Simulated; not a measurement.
# K2PtC4Br2N4: checks on the settings of a gradient run

Program: an electronic-structure code. Level of theory: DFT, PBE, plane-wave PAW, default files, scalar-relativistic, as far as a step names no other. These are calculated values, not measurements.

## 1. The starting structure

The structure is monoclinic, space group P2_1/c (No. 14). The conventional cell has a = 7.160 Å, b = 8.991 Å, c = 8.679 Å, α = 90.00°, β = 106.85°, γ = 90.00°. K (site symmetry 1) is surrounded by 6 N at 2.83 to 3.25 Å and 1 C at 3.25 Å. Pt (site symmetry -1) is surrounded by 4 C at 2.00 to 2.01 Å and 2 Br at 2.52 Å. Around C (site symmetry 1) lie 1 N at 1.17 Å. Br (site symmetry 1) has 1 Pt at 2.52 Å as nearest neighbours. N (site symmetry 1) is surrounded by 1 C at 1.17 Å.

Structure file:

```cif
data_structure
_symmetry_space_group_name_H-M 'P2_1/c'
_symmetry_Int_Tables_number 14
_cell_length_a 7.1601
_cell_length_b 8.9912
_cell_length_c 8.6788
_cell_angle_alpha 90.000
_cell_angle_beta 106.851
_cell_angle_gamma 90.000
_cell_volume 534.73
loop_
_atom_site_label
_atom_site_type_symbol
_atom_site_symmetry_multiplicity
_atom_site_Wyckoff_symbol
_atom_site_fract_x
_atom_site_fract_y
_atom_site_fract_z
_atom_site_occupancy
K1 K 4 e 0.49992 0.77722 0.62271 1
Pt1 Pt 2 a 0.00000 0.00000 0.00000 1
C1 C 4 e 0.19614 0.95257 0.21100 1
C2 C 4 e 0.79530 0.03762 0.11183 1
Br1 Br 4 e 0.10535 0.26880 0.03424 1
N1 N 4 e 0.31680 0.92599 0.33050 1
N2 N 4 e 0.67096 0.05984 0.17091 1
```

The earlier run gave: gap on the mesh 1.94 eV, largest force 0.009 eV/Å, pressure 1.2 GPa.

The printed gradients, by site:

| site | atoms | first shell | V_zz (10²¹ V/m²) | η | C_Q (MHz) |
| --- | --- | --- | --- | --- | --- |
| K | 1, 2, 3, 4 | 6 N at 2.83–3.25 Å, 3 Br at 3.48–4.15 Å | 1.06 | 0.21 | 1.54 (³⁹K) |
| Pt | 5, 6 | 4 C at 2.00–2.01 Å; also 2 Br at 2.52 Å, 4 N at 3.17 Å | 51.0 | 0.01 | – |
| C7 | 7, 8, 9, 10 | 1 N at 1.17 Å, 1 Pt at 2.00 Å, angle 177°; also 2 K at 3.25–3.30 Å | -4.36 | 0.04 | – |
| C11 | 11, 12, 13, 14 | 1 N at 1.17 Å, 1 Pt at 2.01 Å, angle 177°; also 1 K at 3.28 Å | -4.29 | 0.03 | – |
| Br | 15, 16, 17, 18 | 1 Pt at 2.52 Å; also 4 C at 3.20–3.25 Å | 70.4 | 0.06 | 439 (⁸¹Br) |
| N19 | 19, 20, 21, 22 | 1 C at 1.17 Å; also 3 K at 2.83–3.11 Å, 1 Pt at 3.17 Å | -7.23 | 0.06 | -3.58 (¹⁴N) |
| N23 | 23, 24, 25, 26 | 1 C at 1.17 Å; also 3 K at 2.85–3.25 Å, 1 Pt at 3.17 Å | -7.34 | 0.05 | -3.63 (¹⁴N) |

Conventions: |V_zz| ≥ |V_yy| ≥ |V_xx|, η = (V_xx − V_yy)/V_zz, C_Q = eQV_zz/h. Nuclear quadrupole moments: year-2017 set (Pyykkö). A dash under C_Q marks elements without a common quadrupolar isotope.

## 2. Settings changed: crystal.symmetry = detect: false

input.yaml reads:

```yaml
crystal:
  lattice:
    - [7.1601, 0.0, 0.0]
    - [0.0, 8.9912, 0.0]
    - [-2.5158436065, 0.0, 8.3061483485]
  atoms:
    - { symbol: K, position: [0.4999214277, 0.7772163366, 0.6227103053] }
    - { symbol: K, position: [0.5000785723, 0.2772163366, 0.8772896947] }
    - { symbol: K, position: [0.5000785723, 0.2227836634, 0.3772896947] }
    - { symbol: K, position: [0.4999214277, 0.7227836634, 0.1227103053] }
    - { symbol: Pt, position: [0.0, 0.0, 0.0] }
    - { symbol: Pt, position: [0.0, 0.5, 0.5] }
    - { symbol: C, position: [0.1961422518, 0.9525739756, 0.2109991815] }
    - { symbol: C, position: [0.8038577482, 0.4525739756, 0.2890008185] }
    - { symbol: C, position: [0.8038577482, 0.0474260244, 0.7890008185] }
    - { symbol: C, position: [0.1961422518, 0.5474260244, 0.7109991815] }
    - { symbol: C, position: [0.7953031388, 0.0376159854, 0.1118333898] }
    - { symbol: C, position: [0.2046968612, 0.5376159854, 0.3881666102] }
    - { symbol: C, position: [0.2046968612, 0.9623840146, 0.8881666102] }
    - { symbol: C, position: [0.7953031388, 0.4623840146, 0.6118333898] }
    - { symbol: Br, position: [0.1053504909, 0.2687999223, 0.0342436305] }
    - { symbol: Br, position: [0.8946495091, 0.7687999223, 0.4657563695] }
    - { symbol: Br, position: [0.8946495091, 0.7312000777, 0.9657563695] }
    - { symbol: Br, position: [0.1053504909, 0.2312000777, 0.5342436305] }
    - { symbol: "N", position: [0.31679894, 0.9259933221, 0.3305009424] }
    - { symbol: "N", position: [0.68320106, 0.4259933221, 0.1694990576] }
    - { symbol: "N", position: [0.68320106, 0.0740066779, 0.6694990576] }
    - { symbol: "N", position: [0.31679894, 0.5740066779, 0.8305009424] }
    - { symbol: "N", position: [0.6709638843, 0.0598363641, 0.1709094751] }
    - { symbol: "N", position: [0.3290361157, 0.5598363641, 0.3290905249] }
    - { symbol: "N", position: [0.3290361157, 0.9401636359, 0.8290905249] }
    - { symbol: "N", position: [0.6709638843, 0.4401636359, 0.6709094751] }
  symmetry: { detect: false }
kpoints:
  mp_grid: { grid: [4, 3, 4] }
scf:
  occupations: { method: fermi_dirac, width: 0.05 }
hamiltonian:
  xc: pbe
  pseudopotentials: { kind: paw }
output:
  forces: true
  stress: true
  populations: true
  efg:
    quadrupole_moments_barn: { K: 0.0603, Br: 0.2579, "N": 0.02044 }
    contact_densities: true
```

On the command line:

```console
dft run input.yaml --threads 4 --pin off --max-ram 8192MiB --backend cpu --events-out ev --progress --plain --runs-dir out
```

**Question.** How long does this run take on 4 threads of Arm Neoverse N1, shared host, and how much memory does it need?

About 2.2 min, with a peak of 2.3 GiB.
